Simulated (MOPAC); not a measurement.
# PM6-DH2X (COSMO methanol, half life 100 fs) run of CH4BBrO (SMILES OBCBr)

Aim: a short trajectory of CH4BBrO. 

The calculation is run with MOPAC 23.2.5.

3 further runs of the same task are left out: 3 set aside as unsound or not needed.

## Step 1: The system as given

CH4BBrO has 8 atoms, charge 0, and is taken as a singlet. As SMILES, `OBCBr`. All atoms were displaced at random from a relaxed shape. The run starts from this shape.

Bond lengths: O1–B2 1.365 Å, B2–C3 1.539 Å, C3–Br4 1.978 Å, O1–H5 0.975 Å, B2–H6 1.241 Å, C3–H7 1.080 Å, C3–H8 1.116 Å. Angles: O1–B2–C3 118.0°, B2–C3–Br4 101.1°, O1–B2–H6 119.0°, C3–B2–H6 122.0°, B2–O1–H5 118.2°, B2–C3–H7 117.5°, B2–C3–H8 116.0°, Br4–C3–H7 109.1°, Br4–C3–H8 102.7°, H7–C3–H8 109.0°.

## Step 2: A short trajectory at PM6-DH2X (COSMO methanol, half life 100 fs)

The input, calc.mop:

```
PM6-DH2X CYCLES=40 EPS=32.6 T-PRIORITY=1 SCFCRT=1D-7 DRC=100 AUX(PRECISION=9) THREADS=1
CH4BBrO charge 0

O -0.357766 1 1.392919 1 -0.755196 1
B -0.279452 1 0.471743 1 0.249061 1
C 0.582146 1 -0.781294 1 0.015070 1
Br -0.803201 1 -2.192012 1 -0.038942 1
H -0.914074 1 2.181027 1 -0.615765 1
H -0.723415 1 0.765622 1 1.370429 1
H 1.311518 1 -1.032009 1 0.770623 1
H 1.057876 1 -0.866459 1 -0.990885 1
```

Command:

```
$ mopac calc.mop
```

calc.out:

```text
MOPAC v23.2.5
PM6-DH2X CALCULATION RESULTS

 *  PM6-DH2X   - CORRECT DISPERSION, HALOGEN AND HYDROGEN BOND TERMS USING PM6-DH2X
 *  EPS=32.6   - USE COSMO IMPLICIT SOLVATION MODEL
 *  DRC=       - HALF-LIFE FOR KINETIC ENERGY LOSS =   100.00 *10**(-15) SECONDS
 *  THREADS=1  - MULTI-THREADING NOT USED
 *  CYCLES=    - DO A MAXIMUM OF 40 STEPS
 *  SCFCRT     - DEFAULT SCF CRITERION REPLACED BY   0.100E-06
 *  AUX        - OUTPUT AUXILIARY INFORMATION
 *  T-PRIOR    - TIME TAKES PRIORITY IN DRC
PM6-DH2X CYCLES=40 EPS=32.6 T-PRIORITY=1 SCFCRT=1D-7 DRC=100 AUX(PRECISION=9) THREADS=1
 CH4BBrO charge 0

   ATOM   CHEMICAL          X               Y               Z
  NUMBER   SYMBOL      (ANGSTROMS)     (ANGSTROMS)     (ANGSTROMS)

     1       O         -0.35776600  *   1.39291900  *  -0.75519600  *
     2       B         -0.27945200  *   0.47174300  *   0.24906100  *
     3       C          0.58214600  *  -0.78129400  *   0.01507000  *
     4      Br         -0.80320100  *  -2.19201200  *  -0.03894200  *
     5       H         -0.91407400  *   2.18102700  *  -0.61576500  *
     6       H         -0.72341500  *   0.76562200  *   1.37042900  *
     7       H          1.31151800  *  -1.03200900  *   0.77062300  *
     8       H          1.05787600  *  -0.86645900  *  -0.99088500  *

          CARTESIAN COORDINATES

    NO.       ATOM           X           Y           Z

     1         O         -0.3578      1.3929     -0.7552
     2         B         -0.2795      0.4717      0.2491
     3         C          0.5821     -0.7813      0.0151
     4        Br         -0.8032     -2.1920     -0.0389
     5         H         -0.9141      2.1810     -0.6158
     6         H         -0.7234      0.7656      1.3704
     7         H          1.3115     -1.0320      0.7706
     8         H          1.0579     -0.8665     -0.9909

           Empirical Formula: C H4 O B Br  =     8 atoms

      MOLECULAR POINT GROUP   :   C1

      RHF CALCULATION, NO. OF DOUBLY OCCUPIED LEVELS = 12

           DAMPING FACTOR FOR KINETIC ENERGY =  100.000000
  SCF CRITERION =    0.1000E-06

 TIME PRIORITY, INTERVAL = 1.00 FEMTOSECONDS

 FEMTOSECONDS  POINT  POTENTIAL + KINETIC  =   TOTAL     ERROR    REF%   MOVEMENT
     0.000       1   -81.62155    0.00000   -81.62155   0.00000     1   %  0.0000
     1.000       8   -81.97845    0.35378   -81.62467  -0.00210     2   %  0.0137
     2.000       8   -82.89011    1.36118   -81.52894   0.09902     3   %  0.0530
     3.000      19   -83.40968    1.77005   -81.63963  -0.00075     4   %  0.1070
     4.000      22   -83.51640    1.86752   -81.64888   0.00302     5   %  0.1685
     5.000      25   -83.31258    1.64612   -81.66646  -0.00262     6   %  0.2252
     6.000      28   -83.44325    1.77098   -81.67227   0.00330     7   %  0.2703
     7.000      31   -84.10262    2.42007   -81.68255   0.00835     8   %  0.3052
     8.000      33   -84.69627    3.01071   -81.68556   0.02526     9   %  0.3407
     9.000      36   -84.64543    2.90760   -81.73782  -0.00626    10   %  0.3875
    10.000      38   -84.00467    2.26867   -81.73600   0.01284    11   %  0.4442
    11.000      41   -83.32399    1.55843   -81.76555  -0.00468    12   %  0.5019
    12.000      43   -83.04193    1.27705   -81.76488   0.00512    13   %  0.5530
    13.000      44   -83.24558    1.47492   -81.77066   0.00913    14   %  0.5951
    14.000      47   -83.54141    1.75306   -81.78835   0.00326    15   %  0.6296
    15.000      50   -83.45288    1.64939   -81.80350   0.00007    16   %  0.6589
    16.000      53   -82.92720    1.10834   -81.81886  -0.00625    17   %  0.6829
    17.000      55   -82.53445    0.70684   -81.82762  -0.00948    18   %  0.6990
    18.000      58   -82.75484    0.93426   -81.82058   0.00330    19   %  0.7051
    19.000      60   -83.40009    1.56601   -81.83407  -0.00054    20   %  0.7025
    20.000      63   -83.81867    1.96867   -81.85000  -0.00350    21   %  0.6944
    21.000      66   -83.72070    1.85746   -81.86324  -0.00334    22   %  0.6832
    22.000      68   -83.36301    1.49225   -81.87076   0.00029    23   %  0.6685
    23.000      71   -83.21394    1.32428   -81.88966  -0.00929    24   %  0.6488
    24.000      73   -83.47204    1.58344   -81.88860   0.00213    25   %  0.6228
    25.000      75   -83.96070    2.03810   -81.92260  -0.01849    26   %  0.5917
    26.000      77   -84.12523    2.21702   -81.90821   0.01127    27   %  0.5583
    27.000      80   -83.80035    1.86930   -81.93105   0.00237    28   %  0.5250
    28.000      82   -83.31894    1.38318   -81.93576   0.00818    29   %  0.4918
    29.000      84   -83.23601    1.30996   -81.92605   0.02687    30   %  0.4581
    30.000      86   -83.67107    1.72465   -81.94642   0.01762    31   %  0.4253
    31.000      89   -84.03766    2.06494   -81.97272   0.00505    32   %  0.3959
    32.000      92   -83.93523    1.94984   -81.98539   0.00645    33   %  0.3845
    33.000      95   -83.55640    1.56274   -81.99366   0.00983    34   %  0.3997
    34.000      97   -83.31846    1.30731   -82.01115   0.00174    35   %  0.4213
    35.000      99   -83.48702    1.46859   -82.01843   0.00421    36   %  0.4434
    36.000     101   -83.89361    1.86552   -82.02809   0.00684    37   %  0.4646
    37.000     104   -84.10261    2.05300   -82.04960  -0.00063    38   %  0.4891
    38.000     107   -83.79910    1.73184   -82.06726  -0.00522    39   %  0.5204
    39.000     110   -83.21966    1.13864   -82.08102  -0.00970    40   %  0.5532

 *                    *
 * JOB ENDED NORMALLY *
 *                    *

 TOTAL JOB TIME:             0.62 SECONDS

 == MOPAC DONE ==
```

Wall time 0.66 s (1 thread of AMD EPYC 7R43 (Zen 3), shared host).

Steps, from the record of the run:

```tsv
step	potential energy change (eV)
0	0.0000
2	-0.0550
4	-0.0822
6	-0.0790
8	-0.1333
10	-0.1033
12	-0.0616
14	-0.0833
16	-0.0566
18	-0.0491
20	-0.0953
22	-0.0755
24	-0.0802
26	-0.1086
28	-0.0736
30	-0.0889
32	-0.1003
34	-0.0736
36	-0.0985
38	-0.0944
39	-0.0693
```
